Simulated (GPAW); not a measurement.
Crystal: WS.

```xyz
2
Lattice="3.0079 0.0000 0.0000 0.0000 3.0079 0.0000 0.0000 0.0000 3.0079" Properties=species:S:1:pos:R:3 pbc="T T T"
W     1.5039    1.5039    1.5039
S     0.0000    0.0000    0.0000
```

The cell was built by a generator and needn't be a form met in nature.

```yaml
Program: GPAW 26.7.0
Task: relaxation of cell and atoms
Functional: PBEsol
Potentials_or_basis: PAW data sets generated in the run's folder for this functional
Cutoff: 600 eV
Basis: pw
k_mesh: 9 × 9 × 9
Occupations: fermi-dirac, width 0.05 eV
Spin: no spin polarisation
```

At the start: pressure -7.9 GPa; volume 13.61 Å³/atom.

Problem. How do energy, volume and symmetry change on relaxing?

Solution. Over 3 steps the energy falls by 10.3 meV/atom and the volume is 13.18 Å³/atom (-3.2 %); space group Pm-3m (No. 221, to 0.05 Å).

The path:
```tsv
step	energy change (eV)	largest force (eV/Å)	pressure (GPa)	volume (Å³)
1	0.0000	0.0000	-7.86	27.21
2	-0.0145	0.0000	-4.43	26.83
3	-0.0205	0.0000	0.20	26.35
```

Final structure:
```
W S
1.0
     2.97582    0.00000    0.00000
     0.00000    2.97582    0.00000
     0.00000    0.00000    2.97582
W S
1 1
Direct
  0.50000 0.50000 0.50000
  0.00000 0.00000 0.00000
```

Caveat: the real-space grid changes only in steps as the cell moves.

Run time: the PBEsol cell relaxation behind this (2 atoms in its input) took 42 s of wall time on one thread of Arm Neoverse V1. The host was shared with other jobs.
